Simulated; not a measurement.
# TiBr3: what a guessed cell relaxes into, part 3 of 4

The task: take a trial cell of TiBr3 to zero force and stress.

DFT PBE, scalar-relativistic, plane waves, PAW. The steps go on from the part before.

## (4) Coarse relaxation, continued

The end of the coarse run is made exact in the group found at a tolerance of 0.06 Å and reduced to its primitive cell.

input.yaml

```yaml
crystal:
  lattice:
    - [2.5770697326, -6.6877389099, 0.0]
    - [2.5770697326, 6.6877389099, 0.0]
    - [0.0, 0.0, 3.6865299947]
  atoms:
    - { symbol: Ti, position: [0.0, 0.0, 0.5], spin: 0.93 }
    - { symbol: Br, position: [0.1361165842, 0.8638834158, 0.0] }
    - { symbol: Br, position: [0.8638834158, 0.1361165842, 0.0] }
    - { symbol: Br, position: [0.5, 0.5, 0.5] }
basis:
  ecutwfc: 420
kpoints:
  mp_grid: { grid: [4, 4, 6] }
hamiltonian:
  xc: pbe
scf:
  occupations: { method: gaussian, width: 0.1 }
  lower_state_search: "off"
output:
  forces: true
  stress: true
  eigenvalues: true
  populations: true
magnetization:
  spin_polarized: true
relax:
  adjacent_minimum: "off"
  f_tol: 0.04
  max_steps: 70
  cell: { stress_tol: 0.4 }
```

Started as:

```sh
dft run input.yaml --threads 1 --pin off --max-ram 2560MiB --backend cpu --events-out ev --progress --plain --runs-dir out
```

What it wrote:

```text
Warning: RAYON_NUM_THREADS=1 ignored (pool sized by the plan → 1); use --threads N
Engine: dft, aarch64-unknown-linux-gnu
Pseudopotentials: kind: paw
Pseudopotential: Ti, paw, valence charge 12, recommended cutoff 420 eV (normal), Ti.paw
Pseudopotential: Br, paw, valence charge 7, recommended cutoff 420 eV (normal), Br.paw
Functional definition: PBE
  parameter kappa = 0.804
  parameter beta = 0.06672455060314922
  exchange = pbe_x(kappa = kappa, mu = beta*pi^2/3)
  correlation = pbe_c(beta = beta)
Crystal: 4 atoms, lattice volume = 127.073 Å³
Basis set: ecut = 420 eV, 2459 PW (Γ), exchange–correlation on 96×96×50 points (8 copies of the dense FFT grid, shifted against one another)
Bands: 21, of which v1, the nominal top of the filled ones, is band 17 counted from 1 (16 counted from 0)
Symmetry: 8 space group operations
Space group: Cmmm (ITA 65), of the structure as read, at distance tolerance 5.0e-5 Å
Magnetic group: BNS 65.481 (UNI 579), of the structure as read, at distance tolerance 5.0e-5 Å
k-points: 28 of 96
Non-local potential: Ti, projectors of the file, l = 0: 3, l = 1: 2, l = 2: 3, l = 3: 1
Non-local potential: Br, projectors of the file, l = 0: 2, l = 1: 2, l = 2: 2
PAW form: soft (Blöchl's): semilocal exchange-correlation on the pseudo side does not see the compensation charge
PAW one-centre angular grid: Ti, 590 points (default); XC on 64 Gauss nodes
PAW one-centre angular grid: Br, 110 points (default); XC on 64 Gauss nodes
Initial density: superposition of atomic densities (chi_scale 0.1, normalization cell, long waves kept (reshape's long-wave potential 0.06 eV rms))
Starting moments: Σ|m| = 0.93 μB on 1 of 4 sites
Initial wavefunctions: pseudopotential atomic-orbital guess
Functional: x = pbe(κ = 0.804, μ = 0.2195149727645171), c = pbe(β = 0.06672455060314922)
SCF iter   1: F=—  HF=-10854.917311 eV  |F-HF|=—  |Δ(HF+E_count)|=         —  Δρ=2.81e-2 (↑2.81e-2 ↓2.66e-2)  dr2=1.01e1  dr2_m=4.09e-2  M=0.862 μB ∫|m|=1.160 μB  β_m=1.00  ethr=3.10e-3  ⟨swp⟩=6.8  Hψ=6364  notcnv=0
preconditioner: auto → Kerker (q_TF=auto, 2.179 Å⁻¹)  [metal: Δε(μ)=0.008 eV  Ē_g=6.441 eV  σ=0.100 eV  W_gap=0.05  n_scr=26 (ndim 8)  ℏωp=16.5 eV  f_vac=0.124  D(μ)=4.78/eV (n_scr^D=40)]
spin=Collinear: Kerker preconditioning applied to the charge; magnetization (m = ρ↑ − ρ↓) channel mixes plain (no charge-response kernel on spin).
SCF iter   2: F=—  HF=-10854.083325 eV  |F-HF|=—  |Δ(HF+E_count)|=   8.34e-1  Δρ=1.06e-2 (↑1.06e-2 ↓8.47e-3)  dr2=9.51e-1  dr2_m=8.57e-3  M=0.985 μB ∫|m|=1.111 μB  β_m=1.00  ethr=3.10e-3  ⟨swp⟩=3.2  Hψ=2852  notcnv=0  defer=10
SCF iter   3: F=—  HF=-10853.997482 eV  |F-HF|=—  |Δ(HF+E_count)|=   8.58e-2  Δρ=6.60e-3 (↑6.60e-3 ↓6.35e-3)  dr2=6.14e-1  dr2_m=9.02e-4  M=0.999 μB ∫|m|=1.141 μB  β_m=1.00  ethr=2.88e-3  ⟨swp⟩=2.0  Hψ=1592  notcnv=0  defer=10
SCF iter   4: F=—  HF=-10853.849485 eV  |F-HF|=—  |Δ(HF+E_count)|=   1.48e-1  Δρ=3.09e-3 (↑3.09e-3 ↓2.36e-3)  dr2=8.09e-2  dr2_m=7.07e-4  M=1.000 μB ∫|m|=1.148 μB  β_m=1.00  ethr=1.86e-3  ⟨swp⟩=2.0  Hψ=1912  notcnv=0  defer=10
SCF iter   5: F=—  HF=-10853.837761 eV  |F-HF|=—  |Δ(HF+E_count)|=   1.17e-2  Δρ=1.80e-3 (↑1.80e-3 ↓1.55e-3)  dr2=3.23e-2  dr2_m=1.30e-4  M=1.000 μB ∫|m|=1.144 μB  β_m=0.30  ethr=2.45e-4  ⟨swp⟩=2.4  Hψ=1817  notcnv=0  defer=10
Mixer restart at iter 5: flushing history
spin-set hold released at iteration 5 (site moments contracting): the magnetisation degrees of freedom join the quasi-Newton model from the next iteration; the mixer history was flushed
SCF iter   6: F=—  HF=-10853.839486 eV  |F-HF|=—  |Δ(HF+E_count)|=   1.73e-3  Δρ=1.38e-3 (↑1.38e-3 ↓1.23e-3)  dr2=2.46e-2  dr2_m=8.45e-5  M=1.000 μB ∫|m|=1.145 μB  β_m=0.65  ethr=9.79e-5  ⟨swp⟩=1.0  Hψ=1270  notcnv=0  defer=10
SCF iter   7: F=—  HF=-10853.845225 eV  |F-HF|=—  |Δ(HF+E_count)|=   5.74e-3  Δρ=9.57e-4 (↑9.57e-4 ↓6.61e-4)  dr2=1.05e-2  dr2_m=7.85e-5  M=1.000 μB ∫|m|=1.142 μB  β_m=0.71  ethr=7.46e-5  ⟨swp⟩=2.1  Hψ=1487  notcnv=0  defer=10
SCF iter   8: F=—  HF=-10853.847777 eV  |F-HF|=—  |Δ(HF+E_count)|=   2.55e-3  Δρ=4.60e-4 (↑4.60e-4 ↓3.46e-4)  dr2=4.31e-3  dr2_m=1.66e-5  M=1.000 μB ∫|m|=1.145 μB  β_m=0.80  ethr=3.18e-5  ⟨swp⟩=2.6  Hψ=2066  notcnv=0  defer=10
SCF iter   9: F=—  HF=-10853.848663 eV  |F-HF|=—  |Δ(HF+E_count)|=   8.86e-4  Δρ=1.12e-4 (↑1.06e-4 ↓1.12e-4)  dr2=1.02e-4  dr2_m=1.68e-6  M=1.000 μB ∫|m|=1.143 μB  β_m=0.90  ethr=1.30e-5  ⟨swp⟩=2.0  Hψ=1732  notcnv=0  defer=10
SCF iter  10: F=—  HF=-10853.848709 eV  |F-HF|=—  |Δ(HF+E_count)|=   4.60e-5  Δρ=5.17e-5 (↑5.17e-5 ↓3.17e-5)  dr2=1.46e-5  dr2_m=5.68e-7  M=1.000 μB ∫|m|=1.144 μB  β_m=0.95  ethr=3.08e-7  ⟨swp⟩=2.1  Hψ=1740  notcnv=0  defer=10
SCF iter  11: F=—  HF=-10853.848712 eV  |F-HF|=—  |Δ(HF+E_count)|=   3.41e-6  Δρ=2.52e-5 (↑2.52e-5 ↓1.33e-5)  dr2=2.41e-6  dr2_m=1.47e-7  M=1.000 μB ∫|m|=1.144 μB  β_m=0.97  ethr=4.43e-8  ⟨swp⟩=2.0  Hψ=1673  notcnv=0  defer=10
SCF iter  12: F=—  HF=-10853.848714 eV  |F-HF|=—  |Δ(HF+E_count)|=   1.66e-6  Δρ=1.01e-5 (↑1.01e-5 ↓4.19e-6)  dr2=2.79e-7  dr2_m=1.91e-8  M=1.000 μB ∫|m|=1.144 μB  β_m=0.99  ethr=7.29e-9  ⟨swp⟩=2.0  Hψ=2061  notcnv=0  defer=10
iter 13 did not close the SCF: its close was put off for a magnetic moment that had not settled (scf_convergence_deferred on its scf_iter line)
SCF iter  13: F=-10853.848714 eV  HF=-10853.848714 eV  |F-HF|=1.12e-8  |Δ(HF+E_count)|=   1.84e-7  Δρ=3.70e-6 (↑3.70e-6 ↓1.29e-6)  dr2=2.80e-8  dr2_m=3.17e-9  M=1.000 μB ∫|m|=1.144 μB  β_m=0.99  ethr=3.03e-10  ⟨swp⟩=6.4  Hψ=4888  notcnv=0
SCF iter  14: F=-10853.848714 eV  HF=-10853.848714 eV  |F-HF|=3.11e-9  |Δ(HF+E_count)|=   2.31e-8  Δρ=1.20e-6 (↑1.20e-6 ↓6.98e-7)  dr2=7.20e-9  dr2_m=1.36e-10  M=1.000 μB ∫|m|=1.144 μB  ethr=8.48e-11  ⟨swp⟩=2.0  Hψ=3901  notcnv=0
SCF 1 converged in 14 iterations: F = -10853.848714 eV  dr2 = 7.20e-9
relax step   1: F+E_penalty+E_count = -10853.84871409 eV  Δ(F+E_penalty+E_count) = +0.000e0 eV  max|allowed force component| = 1.545e-2 eV/Å  Δτ_max = 0.0000 Å  P = +0.079 GPa  Ω = 127.073 Å³  (14 SCF iters, dr2 threshold 1.00e-7 eV, accepted)
Crystal: 4 atoms, lattice volume = 127.850 Å³
Basis set: ecut = 420 eV, 2471 PW (Γ), exchange–correlation on 96×96×50 points (8 copies of the dense FFT grid, shifted against one another)
Initial density: handed on by an earlier stage of this run
Starting moments: Σ|m| = 0.93 μB on 1 of 4 sites; this step starts from the density that it was given
Initial wavefunctions: those handed on with the density
iter 1 solved again at ethr=1.11e-6 eV; its pass at ethr=3.10e-3 eV (dr2=3.66e-4 eV) is discarded
SCF iter   1: F=—  HF=-10853.852814 eV  |F-HF|=—  |Δ(HF+E_count)|=         —  Δρ=4.29e-4 (↑4.29e-4 ↓2.48e-4)  dr2=3.16e-4  dr2_m=5.02e-5  M=1.000 μB ∫|m|=1.145 μB  β_m=0.30  ethr=1.11e-6  ⟨swp⟩=3.2  Hψ=8298  notcnv=0
preconditioner: auto → none  [metal: Δε(μ)=0.050 eV  Ē_g=7.525 eV  σ=0.100 eV  W_gap=0.27  n_scr=26 (ndim 8)  ℏωp=16.4 eV  f_vac=0.161  D(μ)=2.94/eV (n_scr^D=18)]
SCF iter   2: F=—  HF=-10853.852840 eV  |F-HF|=—  |Δ(HF+E_count)|=   2.58e-5  Δρ=2.64e-4 (↑2.64e-4 ↓1.84e-4)  dr2=1.08e-4  dr2_m=2.31e-5  M=1.000 μB ∫|m|=1.145 μB  β_m=0.40  ethr=9.57e-7  ⟨swp⟩=2.6  Hψ=1657  notcnv=0
SCF iter   3: F=—  HF=-10853.852898 eV  |F-HF|=—  |Δ(HF+E_count)|=   5.79e-5  Δρ=1.76e-4 (↑1.76e-4 ↓1.08e-4)  dr2=9.69e-5  dr2_m=9.34e-6  M=1.000 μB ∫|m|=1.144 μB  β_m=0.38  ethr=3.29e-7  ⟨swp⟩=2.5  Hψ=1991  notcnv=0
SCF iter   4: F=—  HF=-10853.852914 eV  |F-HF|=—  |Δ(HF+E_count)|=   1.58e-5  Δρ=5.95e-5 (↑5.95e-5 ↓4.88e-5)  dr2=3.42e-6  dr2_m=2.06e-6  M=1.000 μB ∫|m|=1.144 μB  β_m=0.43  ethr=2.94e-7  ⟨swp⟩=2.4  Hψ=1760  notcnv=0
SCF iter   5: F=—  HF=-10853.852922 eV  |F-HF|=—  |Δ(HF+E_count)|=   8.26e-6  Δρ=2.26e-5 (↑2.26e-5 ↓2.04e-5)  dr2=3.55e-7  dr2_m=4.07e-7  M=1.000 μB ∫|m|=1.144 μB  β_m=0.49  ethr=1.21e-9  ⟨swp⟩=4.1  Hψ=5644  notcnv=0
iter 6 did not close the SCF: its close was put off for a magnetic moment that had not settled (scf_convergence_deferred on its scf_iter line)
SCF iter   6: F=-10853.852924 eV  HF=-10853.852924 eV  |F-HF|=9.92e-8  |Δ(HF+E_count)|=   1.77e-6  Δρ=8.29e-6 (↑8.29e-6 ↓6.81e-6)  dr2=2.50e-8  dr2_m=5.70e-8  M=1.000 μB ∫|m|=1.144 μB  β_m=0.74  ethr=1.08e-9  ⟨swp⟩=5.3  Hψ=4756  notcnv=0
SCF iter   7: F=-10853.852924 eV  HF=-10853.852924 eV  |F-HF|=3.67e-9  |Δ(HF+E_count)|=   1.39e-7  Δρ=1.57e-6 (↑1.57e-6 ↓1.56e-6)  dr2=7.72e-9  dr2_m=1.92e-9  M=1.000 μB ∫|m|=1.144 μB  ethr=7.59e-11  ⟨swp⟩=2.0  Hψ=3789  notcnv=0
SCF 2 converged in 7 iterations: F = -10853.852924 eV  dr2 = 7.72e-9
relax step   2: F+E_penalty+E_count = -10853.85292378 eV  Δ(F+E_penalty+E_count) = -4.210e-3 eV  max|allowed force component| = 2.326e-2 eV/Å  Δτ_max = 0.0098 Å  P = +0.051 GPa  Ω = 127.850 Å³  energy of the carried Pulay correction = -5.212e-5 eV  (7 SCF iters, dr2 threshold 4.00e-7 eV, accepted)
Crystal: 4 atoms, lattice volume = 131.379 Å³
Basis set: ecut = 420 eV, 2591 PW (Γ), exchange–correlation on 96×96×50 points (8 copies of the dense FFT grid, shifted against one another)
iter 1 solved again at ethr=1.25e-5 eV; its pass at ethr=3.10e-3 eV (dr2=4.13e-3 eV) is discarded
SCF iter   1: F=—  HF=-10853.858630 eV  |F-HF|=—  |Δ(HF+E_count)|=         —  Δρ=9.81e-4 (↑9.81e-4 ↓8.37e-4)  dr2=3.87e-3  dr2_m=1.73e-4  M=1.000 μB ∫|m|=1.145 μB  β_m=0.30  ethr=1.25e-5  ⟨swp⟩=3.5  Hψ=8270  notcnv=0
preconditioner: auto → none  [metal: Δε(μ)=0.058 eV  Ē_g=7.544 eV  σ=0.100 eV  W_gap=0.31  n_scr=26 (ndim 8)  ℏωp=16.2 eV  f_vac=0.189  D(μ)=2.85/eV (n_scr^D=18)]
SCF iter   2: F=—  HF=-10853.858154 eV  |F-HF|=—  |Δ(HF+E_count)|=   4.77e-4  Δρ=6.76e-4 (↑6.76e-4 ↓5.74e-4)  dr2=1.21e-3  dr2_m=9.68e-5  M=1.000 μB ∫|m|=1.145 μB  β_m=0.42  ethr=1.17e-5  ⟨swp⟩=2.2  Hψ=1605  notcnv=0
SCF iter   3: F=—  HF=-10853.858478 eV  |F-HF|=—  |Δ(HF+E_count)|=   3.25e-4  Δρ=5.06e-4 (↑5.06e-4 ↓3.33e-4)  dr2=1.50e-3  dr2_m=3.35e-5  M=1.000 μB ∫|m|=1.141 μB  β_m=0.34  ethr=3.67e-6  ⟨swp⟩=2.5  Hψ=2050  notcnv=0
SCF iter   4: F=—  HF=-10853.858302 eV  |F-HF|=—  |Δ(HF+E_count)|=   1.76e-4  Δρ=2.04e-4 (↑2.04e-4 ↓1.50e-4)  dr2=7.34e-5  dr2_m=1.38e-5  M=1.000 μB ∫|m|=1.143 μB  β_m=0.41  ethr=3.67e-6  ⟨swp⟩=2.4  Hψ=1755  notcnv=0
SCF iter   5: F=—  HF=-10853.858337 eV  |F-HF|=—  |Δ(HF+E_count)|=   3.44e-5  Δρ=7.18e-5 (↑7.18e-5 ↓4.69e-5)  dr2=5.43e-6  dr2_m=2.29e-6  M=1.000 μB ∫|m|=1.142 μB  β_m=0.46  ethr=2.22e-7  ⟨swp⟩=2.5  Hψ=1901  notcnv=0
SCF iter   6: F=—  HF=-10853.858348 eV  |F-HF|=—  |Δ(HF+E_count)|=   1.14e-5  Δρ=2.08e-5 (↑2.08e-5 ↓1.41e-5)  dr2=3.10e-7  dr2_m=2.67e-7  M=1.000 μB ∫|m|=1.141 μB  β_m=0.51  ethr=1.65e-8  ⟨swp⟩=2.0  Hψ=1957  notcnv=0
SCF iter   7: F=—  HF=-10853.858347 eV  |F-HF|=—  |Δ(HF+E_count)|=   1.27e-6  Δρ=1.18e-5 (↑1.18e-5 ↓5.43e-6)  dr2=4.14e-8  dr2_m=7.25e-8  M=1.000 μB ∫|m|=1.141 μB  β_m=0.72  ethr=9.39e-10  ⟨swp⟩=2.1  Hψ=2070  notcnv=0
SCF iter   8: F=—  HF=-10853.858347 eV  |F-HF|=—  |Δ(HF+E_count)|=   2.02e-7  Δρ=5.73e-6 (↑5.73e-6 ↓1.07e-6)  dr2=9.69e-9  dr2_m=1.25e-8  M=1.000 μB ∫|m|=1.141 μB  β_m=0.86  ethr=1.26e-10  ⟨swp⟩=2.0  Hψ=2126  notcnv=0
iter 9 did not close the SCF: its close was put off for a magnetic moment that had not settled (scf_convergence_deferred on its scf_iter line)
SCF iter   9: F=-10853.858347 eV  HF=-10853.858347 eV  |F-HF|=2.24e-9  |Δ(HF+E_count)|=   4.53e-8  Δρ=2.34e-6 (↑2.34e-6 ↓4.91e-7)  dr2=2.37e-9  dr2_m=2.01e-9  M=1.000 μB ∫|m|=1.141 μB  β_m=0.93  ethr=7.76e-12  ⟨swp⟩=5.0  Hψ=4700  notcnv=0
SCF iter  10: F=-10853.858347 eV  HF=-10853.858347 eV  |F-HF|=4.84e-10  |Δ(HF+E_count)|=   6.14e-9  Δρ=3.96e-7 (↑3.96e-7 ↓3.85e-7)  dr2=7.12e-10  dr2_m=6.92e-11  M=1.000 μB ∫|m|=1.141 μB  ethr=7.18e-12  ⟨swp⟩=3.0  Hψ=4849  notcnv=0
SCF 3 converged in 10 iterations: F = -10853.858347 eV  dr2 = 7.12e-10
relax step   3: F+E_penalty+E_count = -10853.85834718 eV  Δ(F+E_penalty+E_count) = -5.423e-3 eV  max|allowed force component| = 3.755e-2 eV/Å  Δτ_max = 0.0588 Å  P = +0.223 GPa  Ω = 131.379 Å³  energy of the carried Pulay correction = -2.860e-4 eV  (10 SCF iters, accepted)
[... 15 lines left out ...]
relax step   4: F+E_penalty+E_count = -10853.86012835 eV  Δ(F+E_penalty+E_count) = -1.781e-3 eV  max|allowed force component| = 1.738e-3 eV/Å  Δτ_max = 0.0315 Å  P = +0.040 GPa  Ω = 134.310 Å³  energy of the carried Pulay correction = -4.757e-4 eV  (9 SCF iters, accepted)
Basis set: ecut = 420 eV, 2643 PW (Γ), exchange–correlation on 108×108×50 points (8 copies of the dense FFT grid, shifted against one another)
Initial wavefunctions: pseudopotential atomic-orbital guess (no wavefunctions were taken with the density)
iter 1 solved again at ethr=3.21e-7 eV; its pass at ethr=3.10e-3 eV (dr2=1.06e-4 eV) is discarded
SCF iter   1: F=—  HF=-10853.859844 eV  |F-HF|=—  |Δ(HF+E_count)|=         —  Δρ=7.68e-5 (↑7.68e-5 ↓6.01e-5)  dr2=9.70e-7  dr2_m=2.06e-7  M=1.000 μB ∫|m|=1.143 μB  β_m=0.30  ethr=3.21e-7  ⟨swp⟩=3.9  Hψ=10042  notcnv=0
preconditioner: auto → none  [metal: Δε(μ)=0.046 eV  Ē_g=7.525 eV  σ=0.100 eV  W_gap=0.25  n_scr=26 (ndim 8)  ℏωp=16.0 eV  f_vac=0.200  D(μ)=2.87/eV (n_scr^D=18)]
SCF iter   2: F=—  HF=-10853.860264 eV  |F-HF|=—  |Δ(HF+E_count)|=   4.20e-4  Δρ=5.37e-5 (↑5.37e-5 ↓4.21e-5)  dr2=4.93e-7  dr2_m=1.00e-7  M=1.000 μB ∫|m|=1.143 μB  β_m=0.59  ethr=2.94e-9  ⟨swp⟩=2.8  Hψ=2190  notcnv=0
SCF iter   3: F=—  HF=-10853.860752 eV  |F-HF|=—  |Δ(HF+E_count)|=   4.88e-4  Δρ=1.80e-5 (↑1.80e-5 ↓1.26e-5)  dr2=2.07e-6  dr2_m=1.36e-8  M=1.000 μB ∫|m|=1.143 μB  β_m=0.42  ethr=1.49e-9  ⟨swp⟩=2.6  Hψ=2227  notcnv=0  recentre
SCF iter   4: F=—  HF=-10853.860762 eV  |F-HF|=—  |Δ(HF+E_count)|=   1.02e-5  Δρ=3.94e-6 (↑3.94e-6 ↓2.87e-6)  dr2=3.72e-8  dr2_m=1.49e-9  M=1.000 μB ∫|m|=1.143 μB  β_m=0.40  ethr=1.49e-9  ⟨swp⟩=2.5  Hψ=2038  notcnv=0
SCF iter   5: F=-10853.860759 eV  HF=-10853.860759 eV  |F-HF|=6.50e-8  |Δ(HF+E_count)|=   3.19e-6  Δρ=1.15e-6 (↑1.15e-6 ↓7.37e-7)  dr2=1.03e-9  dr2_m=3.80e-10  M=1.000 μB ∫|m|=1.143 μB  ethr=7.76e-12  ⟨swp⟩=3.6  Hψ=5002  notcnv=0
SCF 5 converged in 5 iterations: F = -10853.860759 eV  dr2 = 1.03e-9
relax step   5: F+E_penalty+E_count = -10853.86075908 eV  Δ(F+E_penalty+E_count) = -6.307e-4 eV  max|allowed force component| = 1.648e-3 eV/Å  Δτ_max = 0.0000 Å  P = +0.046 GPa  Ω = 134.310 Å³  stress off target by 9.03e-2 GPa  SCF on the basis re-selected at this cell (its energy is not comparable with the rows above)  (5 SCF iters)
basis re-selected at this cell: Δ(F+E_penalty+E_count) = -6.307e-4 eV, ΔP = +0.006 GPa vs the last step (what re-selecting the basis moved, of the pressure what is left beyond the Pulay correction that the steps carried, after the strain that the cell walked since its last selection, with what the two solves' SCF thresholds leave and, on support functions, any second-order correction that the steps lacked; it is no measure of the basis error at this ecutwfc). The dense FFT grid was sized anew with the basis: this SCF ran on 54×54×25 points, the steps before it on 48×48×25, so part of this shift can come from that change (see relax.cell in the input reference). This SCF's stress stands 9.03e-2 GPa from its target on what of the cell is left free (relax.cell.stress_tol is 4.00e-1 GPa) and its largest allowed force component is 1.65e-3 eV/Å (relax.f_tol is 4.00e-2 eV/Å): within both
SCF converged after 5 iterations
Magnetization: 0.9998 μB (16.9999 up, 16.0001 down)
Absolute magnetization: 1.1424 μB (∫|ρ↑−ρ↓|, with the PAW one-centre terms)
Spin contamination: 0.0129 ħ² per cell (⟨S²⟩ above its minimum at these occupations)
Per-site moments (μB) at R_I (Å): [(0.8290287483693946, 1.0605378902916958), (-0.0021332661935953463, 1.069320504586643), (-0.002133266193595418, 1.0693205045866425), (-0.034805482125803804, 1.0605378902916958)]
Free energy (F): -10853.860759 eV
Harris-Foulkes:  -10853.860759 eV  (|F-HF|=6.50e-8)
Internal energy: -10853.846419 eV  (E = F + TS)
E sigma→0 (E₀):  -10853.853589 eV
Entropy (-TS):   -0.014340 eV (-3.585 meV/atom)
Fermi energy:    3.522011 eV
--- Per-component energies (eV) ---
  E_band       = -363.124733
  E_kinetic    = 669.724159
  E_local      = -2818.715712  (includes V_loc(G=0)·N_el)
  E_nonlocal   = 219.705445
  E_hartree    = 1101.114946
  E_xc         = -889.666585
  E_vxc        = -430.898537  (∫ρ·V_xc dr)
  E_paw        = -7787.429152  (= ΣΔE_a)
  E_vpaw       = -205.170219  (= ΣTr[D̂ρ^β])
  E_aug_tail   = 0.000107  (compensation charges beyond the density's cutoff)
  E_ewald      = -1348.579628
  E_smearing   = -0.014340  (= −TS)
  E_closure    = 0.000000  (closes the sum)
  Σ components = -10853.860759   (vs F -10853.860759, Δ=0.00e0)
--- Forces (eV/Å), atoms counted from 1 ---
  atom   1  Ti    -0.00000000     0.00000000     0.00000000
  atom   2  Br    -0.00000000    -0.00164802    -0.00000000
  atom   3  Br     0.00000000     0.00164802     0.00000000
  atom   4  Br    -0.00000000     0.00000000     0.00000000
  max |Σ_I F_I| component: 3.47e-18 eV/Å
--- Stress (GPa, compression-positive) ---
       -0.020611       0.000000      -0.000000
        0.000000       0.067515      -0.000000
       -0.000000      -0.000000       0.090299
  P = ⅓ Tr σ = 0.0457 GPa (0.457 kbar)
--- Band table (eV; the first three rows and the last of 56) ---
  k-point 0 ↑: bands = ["-55.0133", "-31.3341", "-31.2184", "-31.2071", "-12.3863", "-11.7292", "-11.6309", "-1.5760", "-1.4391", "-0.0763", "0.0776", "0.1211", "0.7246", "1.0764", "1.4352", "1.9410", "2.8200", "3.1640", "3.8066", "3.9641", "5.4419"]
  k-point 1 ↑: bands = ["-55.0128", "-31.3333", "-31.2176", "-31.2164", "-12.2684", "-11.6998", "-11.6033", "-1.4122", "-1.2933", "-0.4768", "-0.1048", "0.1461", "0.2381", "1.2043", "1.2420", "1.2723", "3.2466", "3.2843", "3.6539", "3.9718", "5.2173"]
  k-point 2 ↑: bands = ["-55.0117", "-31.3319", "-31.2385", "-31.2122", "-11.9842", "-11.6400", "-11.5835", "-1.2742", "-1.1707", "-0.9669", "-0.8921", "0.0901", "0.5119", "0.6330", "0.6391", "1.2129", "3.2560", "3.4272", "3.7360", "3.9667", "5.4461"]
  k-point 27 ↓: bands = ["-54.1351", "-30.5556", "-30.3231", "-30.2888", "-11.7666", "-11.6496", "-11.6311", "-1.5183", "-1.1838", "-1.0349", "-0.4756", "-0.2209", "0.2453", "0.5804", "1.0598", "1.1624", "3.7206", "4.2721", "4.3532", "5.2247", "5.9434"]
--- Relaxed structure (4 steps of the walk, 4 accepted, 1 SCFs on fresh bases) ---
  F+E_penalty+E_count = -10853.86075908 eV   max|allowed force component| = 1.648e-3 eV/Å   (the final SCF, on the basis selected at the relaxed cell)
  cell:  # Å, volume = 134.3097 Å³
    - [2.5710009461616865, -7.145078256782615, 0.0]
    - [2.5710009461616865, 7.145078256782615, 0.0]
    - [0.0, 0.0, 3.6556804027548897]
  atoms:
    - { symbol: Ti, position: [3.24235795413764e-20, -3.2423579541376507e-20, 0.5000000000000001] }
    - { symbol: Br, position: [0.12863399016747018, 0.87136600983253, 0.0] }
    - { symbol: Br, position: [0.87136600983253, 0.12863399016747018, 0.0] }
    - { symbol: Br, position: [0.5, 0.5, 0.5000000000000001] }
--- Löwdin populations: 4 sites ---
  site symbol       q [e]    m [muB]
     0     Ti     11.2263     1.0521
     1     Br      7.2095    -0.0078
     2     Br      7.2095    -0.0078
     3     Br      7.2125    -0.0549
  spilling = 0.004306 (of n_electrons = 33.000000)
```

Wall time 53 s (1 thread of Arm Neoverse V2, shared host); peak memory 0.48 GiB.

Relaxation path:

```csv
step,energy from step 1 (eV/cell),largest force component (eV/Å),pressure (GPa),volume (Å³)
1,0.0000,0.0154,0.08,127.07
2,-0.0042,0.0233,0.05,127.85
3,-0.0096,0.0375,0.22,131.38
4,-0.0114,0.0017,0.04,134.31
5,-0.0120,0.0016,0.05,134.31
```

Step 1 is the start. Step 5 repeats the geometry before it on a plane-wave basis chosen anew for that cell, so its energy need not be comparable with the rows above.

Lengths and angles in the start's conventional setting:

|  | before | after | change |
| --- | --- | --- | --- |
| a (Å) | 5.154 | 5.142 | -0.2 % |
| b (Å) | 13.375 | 14.290 | +6.8 % |
| c (Å) | 3.687 | 3.656 | -0.8 % |
| volume (Å³/atom) | 31.77 | 33.58 | +5.7 % |
| shortest distance (Å) | 2.577 | 2.571 | -0.2 % |
| space group (0.01 Å) | Cmmm | Cmmm | same |

Forces and stress were held to the start's 8 operations: a distortion of lower symmetry was not tested.

By site:

```
atom  moment in the atom's sphere (μB)  Löwdin electrons
 Ti1                              0.83             11.23
 Br2                              0.00              7.21
 Br3                              0.00              7.21
 Br4                             -0.03              7.21
```

(Continued in part 4 of 4.)
